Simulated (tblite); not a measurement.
**CH8AsGa (SMILES C[AsH2+][GaH3-]): GFN2-xTB**

What is the energy change on altering one bond length of CH8AsGa at GFN2-xTB? 

The results are computed with tblite 0.8.0.

12 further runs of the same task are left out: 12 set aside as unsound or not needed.

### Step 1. The system as given

CH8AsGa has 11 atoms, charge 0, and is taken as a singlet. As SMILES, `C[AsH2+][GaH3-]`. Geometry: a GFN2-xTB relaxation, a rough one for these elements and not checked as a minimum.

Bond lengths: C1–As2 1.956 Å, As2–Ga3 2.660 Å, C1–H4 1.093 Å, C1–H5 1.093 Å, C1–H6 1.091 Å, As2–H7 1.496 Å, As2–H8 1.497 Å, Ga3–H9 1.563 Å, Ga3–H10 1.561 Å, Ga3–H11 1.551 Å. Some angles: C1–As2–Ga3 95.5°, C1–As2–H7 97.4°, C1–As2–H8 97.2°, Ga3–As2–H7 132.8°, Ga3–As2–H8 131.9°, As2–C1–H4 108.5°, As2–C1–H5 108.6°, As2–C1–H6 112.9°, As2–Ga3–H9 93.1°, As2–Ga3–H10 93.4°.

### Step 2. Energy and gradient at GFN2-xTB

File job.py:

```python
"""GFN2-xTB energy and gradient"""
import json
import numpy as np
from tblite.interface import Calculator

symbols = ["C", "As", "Ga", "H", "H", "H", "H", "H", "H", "H", "H"]
numbers = np.array([6, 33, 31, 1, 1, 1, 1, 1, 1, 1, 1])
positions = np.array([  # bohr
    [-1.697390, 2.089054, -0.990935],
    [-0.912039, -1.522137, -1.042808],
    [2.944477, -1.225733, 2.167951],
    [-0.037473, 3.130067, -1.642815],
    [-2.067984, 2.654007, 0.960472],
    [-3.318548, 2.574601, -2.167176],
    [-1.058530, -1.888441, -3.841322],
    [-3.559772, -2.466168, -0.730020],
    [1.274261, -0.070732, 4.313678],
    [4.441669, 0.667791, 0.471997],
    [3.991347, -3.942290, 2.500977],
])

calc = Calculator("GFN2-xTB", numbers, positions, charge=0, uhf=0)
calc.set("accuracy", 0.1)
calc.add("spin-polarization", 1.0)
res = calc.singlepoint()

print(f"total energy: {res.get('energy') * 2625.4996:.8f} kJ/mol")
eps = np.atleast_2d(res.get("orbital-energies")) * 27.211386
occ = np.atleast_2d(res.get("orbital-occupations"))
filled = occ.sum(axis=0) if eps.shape[0] == 1 else occ[0]
homo = np.nonzero(filled > 0.5)[0].max()
print(f"HOMO {eps[0, homo]:.4f} eV")
if homo + 1 < eps.shape[1]:
    print(f"LUMO {eps[0, homo + 1]:.4f} eV, gap {eps[0, homo + 1] - eps[0, homo]:.4f} eV")
mu = res.get("dipole") * 2.541746
print(f"|mu|: {np.linalg.norm(mu):.4f} D, components " + " ".join(f"{c:.4f}" for c in mu))
q = res.get("charges")
g = res.get("gradient")
print("atom     charge      dE/dx        dE/dy        dE/dz   (Eh/bohr)")
for i, s in enumerate(symbols):
    print(f"{s:<2}{i + 1:<3} {q[i]:9.4f} {g[i, 0]:12.7f} {g[i, 1]:12.7f} {g[i, 2]:12.7f}")
print(f"gradient norm {np.linalg.norm(g):.6f} Eh/bohr")
out = {k: np.asarray(res.get(k)).tolist() for k in ("energy", "gradient", "charges", "dipole", "orbital-energies", "orbital-occupations")}
out.update(symbols=symbols, positions=(positions * 0.529177210903).tolist())
json.dump(out, open("results.json", "w"))
```

Launch:

```sh
$ python job.py
```

Output:

```text
------------------------------------------------------------
  cycle        total energy    energy error   density error
------------------------------------------------------------
      1     -9.669937235846  -9.7500667E+00   3.0998967E-01
      2     -9.739318578995  -6.9381343E-02   1.3959949E-01
      3     -9.743326157296  -4.0075783E-03   8.1308921E-02
      4     -9.743110812616   2.1534468E-04   3.0985424E-02
      5     -9.743401105731  -2.9029311E-04   2.3652401E-02
      6     -9.743838423831  -4.3731810E-04   4.6859737E-03
      7     -9.743848903002  -1.0479171E-05   6.2942483E-04
      8     -9.743850017011  -1.1140091E-06   6.1022365E-04
      9     -9.743850642152  -6.2514057E-07   2.8761782E-04
     10     -9.743850668911  -2.6759460E-08   9.0732236E-05
     11     -9.743850680628  -1.1716365E-08   6.6180699E-05
     12     -9.743850689921  -9.2929433E-09   8.0359680E-06
     13     -9.743850690081  -1.6069279E-10   5.7009936E-06
     14     -9.743850690094  -1.2681411E-11   2.5791839E-06
     15     -9.743850690106  -1.2187584E-11   3.5285653E-07
------------------------------------------------------------

 total:                                   0.051 sec
total energy: -25582.47608933 kJ/mol
HOMO -11.2213 eV
LUMO -5.3327 eV, gap 5.8886 eV
|mu|: 4.0227 D, components -3.0786 1.1863 -2.3015
atom     charge      dE/dx        dE/dy        dE/dz   (Eh/bohr)
C 1     -0.1261   -0.0002041   -0.0000483    0.0001355
As2      0.0960    0.0002684    0.0000487   -0.0003690
Ga3      0.0487    0.0000308    0.0002409   -0.0002805
H 4      0.0810    0.0000686   -0.0000808   -0.0000212
H 5      0.0817   -0.0000054    0.0000972    0.0000820
H 6      0.0767    0.0000180   -0.0000414    0.0000239
H 7      0.0176    0.0000831   -0.0001025    0.0002468
H 8      0.0170   -0.0001575    0.0000698    0.0000046
H 9     -0.1045   -0.0001689    0.0000898    0.0001801
H 10    -0.1039    0.0000291   -0.0001824    0.0000720
H 11    -0.0841    0.0000380   -0.0000910   -0.0000742
gradient norm 0.000820 Eh/bohr
```

Wall time 0.63 s (1 thread of Intel Xeon at 2.50GHz (Skylake/Cascade Lake), shared host).

### Step 3. The distorted shape, same level

File input.xyz:

```xyz
11

C     -0.800161     0.955994    -1.040720
As    -0.384571    -0.954966    -1.068170
Ga     1.656209    -0.798116     0.630890
H      0.078229     1.506874    -1.385680
H     -1.094330     1.404440     0.508260
H     -1.658041     1.212934    -1.663160
H     -0.462091    -1.148806    -2.549080
H     -1.785691    -1.454526    -0.902650
H      0.772369    -0.186916     1.766360
H      2.448489     0.203894    -0.266570
H      2.210189    -2.235656     0.807120
```

File run.py:

```python
"""GFN2-xTB energy and gradient with ASE"""
import json
import numpy as np
from ase.io import read
from tblite.ase import TBLite
from ase.units import kJ, mol as mol_
from ase.units import Debye

atoms = read("input.xyz")
start = atoms.get_positions()

atoms.calc = TBLite(method="GFN2-xTB", accuracy=0.1, spin_polarization=1.0, verbosity=0)
print(f"Potential energy: {atoms.get_potential_energy() / (kJ / mol_):.6f} kJ/mol")
print(f"Dipole: {np.linalg.norm(atoms.get_dipole_moment()) / Debye:.4f} D")
for a, q in zip(atoms, atoms.get_charges()):
    print(f"{a.symbol}{a.index + 1} {q:+.4f}")
print("Forces (eV/angstrom):")
for a, F in zip(atoms, atoms.get_forces()):
    print(f"{a.symbol:<2} {F[0]:11.6f} {F[1]:11.6f} {F[2]:11.6f}")
json.dump(dict(energy=atoms.get_potential_energy(), forces=atoms.get_forces().tolist(), dipole=atoms.get_dipole_moment().tolist(), charges=atoms.get_charges().tolist(),
               symbols=atoms.get_chemical_symbols(), start=start.tolist(), final=atoms.positions.tolist()), open("results.json", "w"))
```

Launch:

```sh
$ python run.py
```

Output:

```text
Potential energy: -25415.224634 kJ/mol
Dipole: 4.2751 D
C1 -0.0784
As2 +0.0687
Ga3 +0.0391
H4 +0.0894
H5 +0.0452
H6 +0.0856
H7 +0.0195
H8 +0.0169
H9 -0.0988
H10 -0.1057
H11 -0.0813
Forces (eV/angstrom):
C    -0.409272    0.478518    2.479661
As   -0.140079    0.323292    0.341289
Ga   -0.123544    0.062109    0.017042
H    -0.095629    0.103945    0.455783
H     0.756492   -1.117568   -3.714040
H    -0.098891    0.111357    0.440381
H    -0.009270    0.076302    0.016095
H     0.048418    0.009141   -0.004639
H     0.044801   -0.034556   -0.025607
H     0.010196   -0.000884   -0.006796
H     0.016777   -0.011657    0.000831
```

Run time: 1.9 s. Hardware: 1 thread of Intel Xeon at 2.50GHz (Skylake/Cascade Lake), shared host; peak memory 0.086 GiB.

### Step 4. Outcome

Level: GFN2-xTB.

```
                                                         quantity        value
                                        first shape: total energy  -9.74385 Eh
                                       first shape: dipole moment       4.02 D
                                         first shape: HOMO energy    -11.22 eV
                                         first shape: LUMO energy     -5.33 eV
                                       first shape: HOMO–LUMO gap      5.89 eV
                            first shape: largest force on an atom   0.024 eV/Å
                                    distorted shape: total energy  -9.68015 Eh
                                   distorted shape: dipole moment       4.28 D
                        distorted shape: largest force on an atom   3.952 eV/Å
energy change with the C1–H5 bond stretched from 1.093 to 1.639 Å     1.733 eV
```

In words: With the C1–H5 bond stretched from 1.093 to 1.639 Å the energy rises by 1.73 eV (167 kJ/mol).
